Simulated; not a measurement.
# Sr2Tm: a trial structure relaxed, part 2 of 2

Aim: relax a trial structure of Sr2Tm and see where it ends.

DFT PBE, scalar-relativistic, plane waves, PAW; 4f electrons in the core of a trivalent norm-conserving potential. Earlier steps stand in the parts before.

## (4) Coarse relaxation, continued

The end of the coarse run is made exact in the group found at a tolerance of 0.06 Å and reduced to its primitive cell.

Contents of input.yaml:

```yaml
crystal:
  lattice:
    - [6.3494702067, 0.0, 0.0]
    - [-3.1747351034, 5.4988024996, 0.0]
    - [0.0, 0.0, 3.6876905157]
  atoms:
    - { symbol: Sr, position: [0.3333333333, 0.6666666667, 0.5] }
    - { symbol: Sr, position: [0.6666666667, 0.3333333333, 0.5] }
    - { symbol: Tm, position: [0.0, 0.0, 0.0] }
basis:
  ecutwfc: 690
kpoints:
  mp_grid: { grid: [3, 3, 6] }
hamiltonian:
  xc: pbe
  pseudopotentials:
    kind: paw
    paw: { Tm: "pseudopotentials/pbe/nc/lanthanide_3plus/Tm.nc.paw" }
scf:
  occupations: { method: gaussian, width: 0.1 }
  lower_state_search: "off"
output:
  forces: true
  stress: true
  eigenvalues: true
relax:
  adjacent_minimum: "off"
  f_tol: 0.04
  max_steps: 70
  cell: { stress_tol: 0.4 }
```

The run is started by

```sh
$ dft run input.yaml --threads 1 --pin off --max-ram 2560MiB --backend cpu --events-out ev --progress --plain --runs-dir out
```

What it wrote, shortened:

```text
[...]
relax step   3: F+E_penalty+E_count = -8335.37046461 eV  Δ(F+E_penalty+E_count) = +7.210e-4 eV  max|allowed force component| = 5.551e-17 eV/Å  Δτ_max = 0.0000 Å  P = -0.233 GPa  Ω = 127.024 Å³  stress off target by 2.79e-1 GPa  SCF on the basis re-selected at this cell (its energy is not [...]
SCF converged after 3 iterations
Free energy (F): -8335.370465 eV
[...]
E sigma→0 (E₀):  -8335.352198 eV
Entropy (-TS):   -0.036533 eV (-12.178 meV/atom)
Fermi energy:    6.901751 eV
[...]
--- Forces (eV/Å), atoms counted from 1 ---
  atom   1  Sr    -0.00000000    -0.00000000     0.00000000
  atom   2  Sr     0.00000000     0.00000000     0.00000000
  atom   3  Tm    -0.00000000     0.00000000     0.00000000
[...]
--- Stress (GPa, compression-positive) ---
       -0.278752       0.000000       0.000000
        0.000000      -0.278752       0.000000
        0.000000       0.000000      -0.140606
  P = ⅓ Tr σ = -0.2327 GPa (-2.327 kbar)
--- Band table (eV; the first three rows and the last of 12) ---
  k-point 0: bands = ["-46.7106", "-29.0900", "-29.0360", "-19.4475", "-19.4475", "-19.3195", "-11.2613", "-11.2613", "-10.9516", "-10.9516", "-10.9192", "-10.8549", "2.5692", "6.2166", "6.9974", "6.9974", "7.0973", "7.0973", "7.8427", "8.8201"]
[...]
--- Relaxed structure (2 steps of the walk, 2 accepted, 1 SCFs on fresh bases) ---
  F+E_penalty+E_count = -8335.37046461 eV   max|allowed force component| = 5.551e-17 eV/Å   (the final SCF, on the basis selected at the relaxed cell)
  cell:  # Å, volume = 127.0240 Å³
    - [6.313719036097624, 2.8705020550065535e-11, 0.0]
    - [-3.1568595180736714, 5.467841077603589, 0.0]
    - [0.0, 0.0, 3.6794661294687305]
  atoms:
    - { symbol: Sr, position: [0.33333333333333326, 0.6666666666666666, 0.49999999999999994] }
    - { symbol: Sr, position: [0.6666666666666666, 0.3333333333333333, 0.49999999999999994] }
    - { symbol: Tm, position: [-3.578788356475703e-35, -3.113291900312572e-35, 0.0] }
```

Run time: 24 s. Hardware: 1 thread of Intel Xeon at 2.50GHz (Skylake/Cascade Lake), shared host; peak memory 0.46 GiB.

## (5) Relaxation on the finer mesh

The end of the coarse run is made exact in the group found at a tolerance of 0.06 Å and reduced to its primitive cell.

Contents of input.yaml:

```yaml
crystal:
  lattice:
    - [6.3137190361, 0.0, 0.0]
    - [-3.156859518, 5.4678410776, 0.0]
    - [0.0, 0.0, 3.6794661295]
  atoms:
    - { symbol: Sr, position: [0.3333333333, 0.6666666667, 0.5] }
    - { symbol: Sr, position: [0.6666666667, 0.3333333333, 0.5] }
    - { symbol: Tm, position: [0.0, 0.0, 0.0] }
basis:
  ecutwfc: 690
kpoints:
  mp_grid: { grid: [12, 12, 12] }
hamiltonian:
  xc: pbe
  pseudopotentials:
    kind: paw
    paw: { Tm: "pseudopotentials/pbe/nc/lanthanide_3plus/Tm.nc.paw" }
scf:
  occupations: { method: gaussian, width: 0.1 }
output:
  forces: true
  stress: true
  eigenvalues: true
  write_density: true
  write_potential: true
  elf: true
  volumetric_format: npy
relax:
  adjacent_minimum: "off"
  f_tol: 0.01
  max_steps: 80
  cell: { stress_tol: 0.05 }
```

The run is started by

```sh
$ dft run input.yaml --threads 1 --pin off --max-ram 2560MiB --backend cpu --events-out ev --progress --plain --runs-dir out
```

What it wrote, shortened:

```text
Warning: RAYON_NUM_THREADS=1 ignored (pool sized by the plan → 1); use --threads N
Tm: read from a norm-conserving record beside PAW files; such a site has no one-centre terms, and under a hybrid no exact exchange with its core (scaled_semilocal), whatever hamiltonian.pseudopotentials.frozen_core_exchange says
[...]
[... 4 set-up lines as earlier in the session ...]
[...]
Crystal: 3 atoms, lattice volume = 127.024 Å³
Basis set: ecut = 690 eV, 5265 PW (Γ), exchange–correlation on 120×120×64 points (8 copies of the dense FFT grid, shifted against one another)
Bands: 20, of which v1, the nominal top of the filled ones, is band 16 counted from 1 (15 counted from 0)
[... 1 set-up line as earlier in the session ...]
[...]
        0.026282      -0.000000       0.000000
        0.000000       0.026282       0.000000
        0.000000       0.000000      -0.021395
  P = ⅓ Tr σ = 0.0104 GPa (0.104 kbar)
--- Band table (eV; the first three rows and the last of 133) ---
  k-point 0: bands = ["-46.7349", "-29.0944", "-29.0404", "-19.4639", "-19.4639", "-19.3567", "-11.2639", "-11.2639", "-10.9544", "-10.9544", "-10.9253", "-10.8611", "2.5647", "6.1988", "6.9953", "6.9953", "7.0965", "7.0965", "7.8428", "8.8104"]
[...]
--- Relaxed structure (1 steps of the walk, 1 accepted, 1 SCFs on fresh bases) ---
  F+E_penalty+E_count = -8335.38566643 eV   max|allowed force component| = 1.110e-16 eV/Å   (the final SCF, on the basis selected at the relaxed cell)
  cell:  # Å, volume = 127.0240 Å³
    - [6.313719036088454, -2.8867612243063292e-11, 0.0]
    - [-3.156859518019227, 5.467841077624434, 0.0]
    - [0.0, 0.0, 3.6794661295]
  atoms:
    - { symbol: Sr, position: [0.3333333333333333, 0.6666666666666666, 0.5] }
    - { symbol: Sr, position: [0.6666666666666665, 0.3333333333333333, 0.5] }
    - { symbol: Tm, position: [0.0, 0.0, 0.0] }
```

Run time: 3.1 min. Hardware: 1 thread of Intel Xeon at 2.50GHz (Skylake/Cascade Lake), shared host; peak memory 0.86 GiB.

Step by step:

| step | E - E(step 1) (eV/cell) | largest force component (eV/Å) | pressure (GPa) | volume (Å³) |
| --- | --- | --- | --- | --- |
| 1 | 0.0000 | 0.0000 | 0.01 | 127.02 |
| 2 | 0.0000 | 0.0000 | 0.01 | 127.02 |

Step 1 is the start. Step 2 repeats the geometry before it on a plane-wave basis chosen anew for that cell, so its energy need not be comparable with the rows above.

|  | before | after | change |
| --- | --- | --- | --- |
| a (Å) | 6.314 | 6.314 | 0.0 % |
| b (Å) | 6.314 | 6.314 | 0.0 % |
| c (Å) | 3.679 | 3.679 | 0.0 % |
| volume (Å³/atom) | 42.34 | 42.34 | 0.0 % |
| shortest distance (Å) | 3.645 | 3.645 | 0.0 % |
| space group (0.01 Å) | P6/mmm | P6/mmm | same |

The run keeps the 24 symmetry operations of the start, so it could not have lowered the symmetry.

Density in a lattice plane of the grid's cell (edges 6.31 and 6.31 Å, at 0.500 of the third edge), which holds Sr.

Ten even steps from '0' (0.05 e/Å³) to '9' (2.74 e/Å³):
```
000000000000000000000000
000000000000000000000000
000000000111100000000000
000000024554200000000000
000000269996200000000000
000003797896200000000000
000015976984100000000000
000026999841000000000000
000025775310000000000000
000012221000000012221000
000000000000001357752000
000000000000014899962000
000000000000148967951000
000000000000269879730000
000000000000269996200000
000000000000245542000000
000000000000111100000000
000000000000000000000000
000000000000000000000000
000000000000000000000000
```
Columns run along the first of these edges and rows up along the second, over one cell in 24 and 20 even steps from the bottom left corner. Atoms in the plane (fractional): Sr at (0.33, 0.67), Sr at (0.67, 0.33).

ELF in the same plane.

Ten even steps from ' ' (0.06) to '@' (0.85):
```
::--==++****++--..            ..--++****++==::::
--==++****==::      ......      ::++****++==----
++****++--..  ..==**####++::    ::++******++++++
****++--    --##@@@@@@@@%%--    ::++************
**++--    ==@@@@@@%%@@@@@@==    --++************
++--..  --%%@@**::::##@@%%::  ..--++++======++++
::..  ..##@@%%::  ==@@@@++    ..::::::......::::
..    --%%@@%%**##@@@@**..    ..                
      ==%%@@@@@@@@@@++..          ::----::      
      ::**%%@@%%**::          ::**%%@@%%**::    
        ::----::          ..++@@@@@@@@@@%%==    
..                ..    ..**@@@@##**%%@@%%--    
::::::......::::::..    ++@@@@==  ::%%@@##..  ..
++++++======++++--..  ::%%@@##::::**@@%%--  ..--
**************++--    ==@@@@@@%%@@@@@@==    --++
**************++::    --%%@@@@@@@@##--    --++**
++++++++******++::    ::++####**==..  ..--++****
------==++****++::      ......      ::==****++==
::::::==++****++--..            ..--++****++==--
..::--==******++--..          ..--++******==--::
```
Columns run along the first of these edges and rows up along the second, over one cell in 24 and 20 even steps from the bottom left corner. Atoms in the plane (fractional): Sr at (0.33, 0.67), Sr at (0.67, 0.33).

Both are smooth fields of the valence electrons: close to the nuclei they are not physical.

Maxima of ELF outside the ion cores: 0.70 between the atoms, 2.6 Å from Sr.

## (6) Summary of results

The summary covers parts 1 to 2. Changes of volume or cell count from the first structure of part 1.

| quantity | value |
| --- | --- |
| symmetry at the end (tolerance 0.05 Å) | space group P6/mmm (No. 191) |
| conventional cell | a = 6.314 Å, b = 6.314 Å, c = 3.679 Å, α = 90.00°, β = 90.00°, γ = 120.00° |
| volume | 42.34 Å³/atom |
| energy over the elements | +0.31 eV/atom |
| gap on the mesh | none (metal) |

What this shows: The space group P6/mmm (No. 191) is kept, and the volume per atom grows by 73.2 % from the first guess. With a positive formation energy it can't be a ground state. No finished test with a distortion of lower symmetry is shown, so the end may be a saddle point. Spin-orbit coupling is left out for Tm. The lanthanide's 4f electrons sit in the core of its potential, so it is trivalent by construction and shows no f bands or moments.

